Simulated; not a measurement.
**MgAs2C (II-IV-V2 ordering on wurtzite lattice): independent-particle optics**

Aim: the dielectric function of MgAs2C (II-IV-V2 ordering on wurtzite lattice) in the independent-particle picture, and how it depends on the functional. The runs, in order: optics with PBE on 9×9×2; optics with r2SCAN on 9×9×2.

Computed with an electronic-structure code (plane waves, PAW; no local fields, no excitons, unless a step's input says otherwise).

1 further run of the same task is left out (it didn't finish). Runs told in other sessions of the task aren't counted.

## (1) The starting structure

The structure is trigonal, space group P3m1 (No. 156). The conventional cell has a = 3.076 Å, b = 3.076 Å, c = 8.729 Å, α = 90.00°, β = 90.00°, γ = 120.00°. Mg (site symmetry 3m) is surrounded by 1 As at 2.88 Å and 6 Mg at 3.08 Å. C (site symmetry 3m) is surrounded by 4 As at 1.99 to 2.00 Å. Around As (site symmetry 3m) lie 3 C at 2.00 Å and 1 Mg at 2.88 Å. Around As (site symmetry 3m) lie 1 C at 1.99 Å.

Structure file:

```cif
data_structure
_symmetry_space_group_name_H-M 'P3m1'
_symmetry_Int_Tables_number 156
_cell_length_a 3.0760
_cell_length_b 3.0760
_cell_length_c 8.7288
_cell_angle_alpha 90.000
_cell_angle_beta 90.000
_cell_angle_gamma 120.000
_cell_volume 71.52
loop_
_atom_site_label
_atom_site_type_symbol
_atom_site_symmetry_multiplicity
_atom_site_Wyckoff_symbol
_atom_site_fract_x
_atom_site_fract_y
_atom_site_fract_z
_atom_site_occupancy
Mg1 Mg 1 b 0.33333 0.66667 0.08044 1
C1 C 1 c 0.66667 0.33333 0.51544 1
As1 As 1 b 0.33333 0.66667 0.41095 1
As2 As 1 c 0.66667 0.33333 0.74317 1
```

The cell was relaxed beforehand with r2SCAN; those runs aren't shown.

## (2) Optics, PBE

input.yaml

```yaml
crystal:
  lattice:
    - [3.0759791328, 0.0, 0.0]
    - [-1.5379895664, 2.6638760705, 0.0]
    - [0.0, 0.0, 8.7288447403]
  atoms:
    - { symbol: Mg, position: [0.3333333333, 0.6666666667, 0.0804416479] }
    - { symbol: C, position: [0.6666666667, 0.3333333333, 0.5154381519] }
    - { symbol: As, position: [0.3333333333, 0.6666666667, 0.4109542444] }
    - { symbol: As, position: [0.6666666667, 0.3333333333, 0.7431659558] }
kpoints:
  mp_grid: { grid: [9, 9, 2] }
hamiltonian:
  xc: pbe
scf:
  occupations: { method: fermi_dirac, width: 0.02 }
output:
  optics:
    e_range: [0, 12]
    de: 0.05
    sigma: 0.1
    bands: { spectra_wanted_up_to: 12 }
  write_density: true
  write_potential: true
  elf: true
  volumetric_format: npy
```

The run is started by

```
dft run input.yaml --threads 4 --pin off --max-ram 3686MiB --backend cpu --events-out ev --progress --plain --runs-dir out
```

What it wrote:

```text
Warning: RAYON_NUM_THREADS=4 ignored (pool sized by the plan → 4); use --threads N
Engine: dft, aarch64-unknown-linux-gnu
Pseudopotentials: kind: paw
Pseudopotential: Mg, paw, valence charge 10, recommended cutoff 420 eV (normal), Mg.paw
Pseudopotential: C, paw, valence charge 4, recommended cutoff 420 eV (normal), C.paw
Pseudopotential: As, paw, valence charge 15, recommended cutoff 420 eV (normal), As.paw
Functional definition: PBE
  parameter kappa = 0.804
  parameter beta = 0.06672455060314922
  exchange = pbe_x(kappa = kappa, mu = beta*pi^2/3)
  correlation = pbe_c(beta = beta)
Crystal: 4 atoms, lattice volume = 71.524 Å³
Basis set: ecut = 420 eV, 1385 PW (Γ)
Bands: 27, of which v1, the nominal top of the filled ones, is band 22 counted from 1 (21 counted from 0)
Symmetry: 6 space group operations
Space group: P3m1 (ITA 156), of the structure as read, at distance tolerance 4.2e-5 Å
k-points: 24 of 162 (time reversal used)
Non-local potential: Mg, projectors of the file, l = 0: 3, l = 1: 2, l = 2: 1
Non-local potential: C, projectors of the file, l = 0: 2, l = 1: 2, l = 2: 1
Non-local potential: As, projectors of the file, l = 0: 2, l = 1: 2, l = 2: 3, l = 3: 1
PAW form: soft (Blöchl's): semilocal exchange-correlation on the pseudo side does not see the compensation charge
PAW one-centre angular grid: Mg, 110 points (default); XC on 64 Gauss nodes
PAW one-centre angular grid: C, 110 points (default); XC on 64 Gauss nodes
PAW one-centre angular grid: As, 590 points (default); XC on 64 Gauss nodes
Initial density: superposition of atomic densities (neutral atoms: chi_scale 0, normalization atom), corrected by the library's trained network
Initial wavefunctions: pseudopotential atomic-orbital guess
Functional: x = pbe(κ = 0.804, μ = 0.2195149727645171), c = pbe(β = 0.06672455060314922)
SCF iter   1: F=—  HF=-11885.077103 eV  |F-HF|=—  |Δ(HF+E_count)|=         —  Δρ=4.10e-3  dr2=7.76e-2  ethr=1.77e-3  ⟨swp⟩=6.0  Hψ=2726  notcnv=0
preconditioner: auto → Kerker (q_TF=auto, 2.516 Å⁻¹)  [metal: Δε(μ)=0.012 eV  Ē_g=9.707 eV  σ=0.020 eV  W_gap=0.14  n_scr=24 (ndim 8)  ℏωp=17.6 eV  f_vac=0.000  D(μ)=2.69/eV (n_scr^D=24)]
SCF iter   2: F=—  HF=-11885.071105 eV  |F-HF|=—  |Δ(HF+E_count)|=   6.00e-3  Δρ=2.53e-3  dr2=4.05e-2  ethr=1.76e-4  ⟨swp⟩=1.2  Hψ=844  notcnv=0  defer=1
SCF iter   3: F=—  HF=-11885.065053 eV  |F-HF|=—  |Δ(HF+E_count)|=   6.05e-3  Δρ=8.07e-4  dr2=4.28e-3  ethr=9.22e-5  ⟨swp⟩=2.0  Hψ=776  notcnv=0  defer=16
SCF iter   4: F=—  HF=-11885.064263 eV  |F-HF|=—  |Δ(HF+E_count)|=   7.90e-4  Δρ=5.64e-4  dr2=6.65e-4  ethr=9.72e-6  ⟨swp⟩=2.0  Hψ=1057  notcnv=0  defer=17
SCF iter   5: F=—  HF=-11885.064144 eV  |F-HF|=—  |Δ(HF+E_count)|=   1.18e-4  Δρ=2.66e-4  dr2=8.76e-5  ethr=1.51e-6  ⟨swp⟩=2.0  Hψ=1017  notcnv=0  defer=17
SCF iter   6: F=—  HF=-11885.064137 eV  |F-HF|=—  |Δ(HF+E_count)|=   7.45e-6  Δρ=6.80e-5  dr2=4.17e-6  ethr=1.99e-7  ⟨swp⟩=2.0  Hψ=969  notcnv=0  defer=17
SCF iter   7: F=—  HF=-11885.064134 eV  |F-HF|=—  |Δ(HF+E_count)|=   2.56e-6  Δρ=1.69e-5  dr2=2.67e-7  ethr=9.47e-9  ⟨swp⟩=2.0  Hψ=965  notcnv=0  defer=17
SCF iter   8: F=—  HF=-11885.064134 eV  |F-HF|=—  |Δ(HF+E_count)|=   3.38e-8  Δρ=6.95e-6  dr2=7.23e-8  ethr=6.07e-10  ⟨swp⟩=2.0  Hψ=1155  notcnv=0  defer=17
SCF iter   9: F=—  HF=-11885.064134 eV  |F-HF|=—  |Δ(HF+E_count)|=  1.75e-10  Δρ=3.19e-6  dr2=1.46e-8  ethr=1.64e-10  ⟨swp⟩=2.0  Hψ=1060  notcnv=0  defer=17
SCF iter  10: F=—  HF=-11885.064134 eV  |F-HF|=—  |Δ(HF+E_count)|=   3.34e-9  Δρ=1.17e-6  dr2=2.36e-9  ethr=3.31e-11  ⟨swp⟩=2.0  Hψ=1058  notcnv=0  defer=17
SCF iter  11: F=—  HF=-11885.064134 eV  |F-HF|=—  |Δ(HF+E_count)|=  6.73e-11  Δρ=4.22e-7  dr2=2.32e-10  ethr=5.35e-12  ⟨swp⟩=3.0  Hψ=1162  notcnv=0  defer=17
SCF iter  12: F=—  HF=-11885.064134 eV  |F-HF|=—  |Δ(HF+E_count)|=  1.27e-11  Δρ=1.00e-7  dr2=1.39e-11  ethr=1.00e-12  ⟨swp⟩=2.4  Hψ=1087  notcnv=0  defer=17
SCF iter  13: F=-11885.064134 eV  HF=-11885.064134 eV  |F-HF|=3.64e-12  |Δ(HF+E_count)|=    0.00e0  Δρ=3.91e-8  dr2=1.41e-12  ethr=1.00e-12  ⟨swp⟩=5.6  Hψ=1681  notcnv=0
SCF 1 converged in 13 iterations: F = -11885.064134 eV  dr2 = 1.41e-12
NSCF: frozen V_eff on 24 k-points
Optics k sum: 0 of 24 k-points
[...]
output.optics: what the bands over the 45 summed would add to eps1, eps2 and the energy-loss function is held between a lower and an upper bound (7 Lanczos steps). eps1, eps2 and their loss function (loss_summed_bands) are given on every row as the summed bands alone make them. Along an axis, on a row where the two bounds hold the loss function to about 1 % of the greater of itself and 0.5 % of |1/eps|, its cell (loss_completed) is given, with the completed eps1 and eps2 that it is formed of (a cell that is left empty reads nan in the table and null in the record). The two bounds hold it so along every axis on all 240 rows up to 12.000 eV. The run works to bound the rows up to 12.000 eV and no higher ones: a peak of the loss function over that energy may be left empty with no warning. To have the run work for it, set output.optics.bands.spectra_wanted_up_to to a higher energy. perfect_screening_sum, loss_f_sum_n_eff and, beside carriers, perfect_screening_limit are those of loss_summed_bands: over the bounded function the two sums would run over rows that are not all bounded, and lack what the bands left out lay past the top of the energy grid. Bounded is said of the bands left out alone, which are those that the basis at basis.ecutwfc holds: it says nothing of that cutoff, of the k-point mesh, of what the sum inside its cells errs by (eps2_relative_error), of the factors of all_electron_strengths, nor of how far the SCF is converged. The bands left out are taken at the k-points, and what their mean over the points' cells stands off that by is in neither bound: the run's estimate of it, which the test of a row counts in, is 0.04 % of |eps| at the most among the values given; where the mean stood off by over 0.5 % the points' spread read 0.1 to 3 times that
SCF converged after 13 iterations
Free energy (F): -11885.064134 eV
Harris-Foulkes:  -11885.064134 eV  (|F-HF|=3.64e-12)
Internal energy: -11885.061165 eV  (E = F + TS)
E sigma→0 (E₀):  -11885.062650 eV
Entropy (-TS):   -0.002969 eV (-0.742 meV/atom)
Fermi energy:    9.608665 eV
--- Per-component energies (eV) ---
  E_band       = -828.441866
  E_kinetic    = 368.229950
  E_local      = -5632.666505  (includes V_loc(G=0)·N_el)
  E_nonlocal   = -1217.282326
  E_hartree    = 2739.379946
  E_xc         = -234.674200
  E_vxc        = -254.453923  (∫ρ·V_xc dr)
  E_paw        = -4062.094213  (= ΣΔE_a)
  E_vpaw       = 428.971019  (= ΣTr[D̂ρ^β])
  E_aug_tail   = 0.000018  (compensation charges beyond the density's cutoff)
  E_ewald      = -3845.953836
  E_smearing   = -0.002969  (= −TS)
  E_closure    = -0.000000  (closes the sum)
  Σ components = -11885.064134   (vs F -11885.064134, Δ=0.00e0)
--- Band table (eV; the first three rows and the last of 24) ---
  k-point 0: bands = ["-66.3938", "-33.1846", "-33.1113", "-33.1113", "-27.4115", "-27.4115", "-27.2933", "-27.2933", "-27.2796", "-26.7309", "-26.7309", "-26.7260", "-26.7029", "-26.7029", "-7.9914", "-3.8489", "0.9003", "5.2167", "5.6054", "7.2054", "7.2054", "11.8043", "12.6628", "13.2298", "13.2298", "14.4444", "14.4444"]
  k-point 1: bands = ["-66.3938", "-33.1846", "-33.1113", "-33.1113", "-27.4115", "-27.4115", "-27.2933", "-27.2933", "-27.2796", "-26.7309", "-26.7309", "-26.7260", "-26.7029", "-26.7029", "-7.9905", "-3.8649", "1.1483", "3.7352", "7.2053", "7.2053", "7.9052", "10.0789", "12.2446", "13.2296", "13.2296", "14.4430", "14.4430"]
  k-point 2: bands = ["-66.3935", "-33.1840", "-33.1156", "-33.1124", "-27.4120", "-27.4079", "-27.2951", "-27.2938", "-27.2774", "-26.7313", "-26.7279", "-26.7242", "-26.7041", "-26.7032", "-7.7664", "-3.6375", "1.0865", "5.3762", "5.6321", "6.1409", "6.8509", "11.4010", "12.5865", "13.1255", "13.1537", "13.8114", "14.5253"]
  k-point 23: bands = ["-66.3902", "-33.1795", "-33.1368", "-33.1368", "-27.4014", "-27.3923", "-27.3037", "-27.3034", "-27.2590", "-26.7177", "-26.7176", "-26.7107", "-26.7103", "-26.7103", "-3.5064", "-2.3805", "0.0925", "1.7467", "5.1723", "5.2904", "6.2147", "7.2904", "10.2409", "10.5695", "11.5802", "12.5340", "14.2650"]
```

It took 3.1 min on 4 threads of Arm Neoverse V1, shared host; peak memory 0.73 GiB.

From the head of optics.tsv:

```
# eps2_relative_error = 0.0039
# drude_weight_relative_error = 0.0500
# drude_damping_ev = 0e0
# drude_plasma_energy_squared_ev2(xx yy zz xy xz yz) = 39.270634 39.270634 2.495214 -0.000000 0.000000 -0.000000
# drude_plasma_energy_ev(xx yy zz) = 6.266629 6.266629 1.579625
# f_sum_n_eff(xx yy zz) = 16.323401 16.323401 16.414989 of n_electrons = 44.000000
# n_bands = 45
# n_bands_set_by = photon_energy
# valid_up_to_ev = 18.146292
```

The dielectric function from optics.tsv (yy equals xx), one row in 6 (narrow peaks fall between the rows):

```
E (eV)  ε₂ xx  ε₂ zz      ε₁ xx    ε₁ zz
  0.05   0.00   0.00  -15667.00  -968.47
  0.35  23.17   4.77    -257.73    15.82
  0.65  22.22  12.50     -80.04    29.17
  0.95  16.23  18.01     -28.38    13.05
  1.25  19.04  14.46      -6.91    15.51
  1.55  25.77  14.90      -3.52    17.22
  1.85  23.42  17.46      -5.71    15.55
  2.15  17.30  17.30      -9.95    15.28
  2.45  14.79  27.44      -7.99     8.55
  2.75  10.48  19.29      -7.60     3.61
  3.05  10.03  20.25      -6.58     0.54
  3.35   5.61  14.03      -5.98    -3.69
  3.65   4.54  10.98      -3.09    -0.27
  3.95   4.34  12.05      -1.46    -0.49
  4.25   4.31  11.91      -0.26    -2.42
  4.55   4.48   9.09       1.55    -4.26
  4.85   5.92   6.02       2.43    -2.61
  5.15   8.12   5.85       2.47    -0.79
  5.45   9.11   6.60      -0.35     0.62
  5.75   8.53   9.78      -0.68    -0.40
  6.05   7.97   7.82      -3.95    -0.95
  6.35   6.33   7.85      -2.79    -5.36
  6.65   5.56   4.21      -2.43    -3.35
  6.95   5.98   3.85      -3.23    -1.76
  7.25   4.79   4.74      -3.18    -1.53
  7.55   3.90   4.58      -3.28    -2.56
  7.85   3.42   3.92      -2.92    -2.11
  8.15   3.21   3.76      -2.77    -2.46
  8.45   2.76   3.08      -2.72    -1.98
  8.75   2.55   3.70      -2.38    -1.25
  9.05   2.14   3.20      -2.42    -2.24
  9.35   1.98   2.87      -2.18    -2.03
  9.65   1.66   2.78      -2.06    -1.91
  9.95   1.38   2.55      -1.79    -1.81
 10.25   1.40   2.52      -1.57    -2.57
 10.55   1.30   1.76      -1.48    -2.08
 10.85   1.14   1.60      -1.39    -2.12
 11.15   1.06   1.27      -1.17    -1.79
 11.45   1.01   1.14      -1.14    -1.65
 11.75   0.85   0.97      -1.05    -1.42
```

Tallest peaks of ε₂ (mean of the periodic axes): 36.5 at 0.45 eV, 22.5 at 1.60 eV, 21.9 at 1.90 eV.

[end of part 1 of 2]
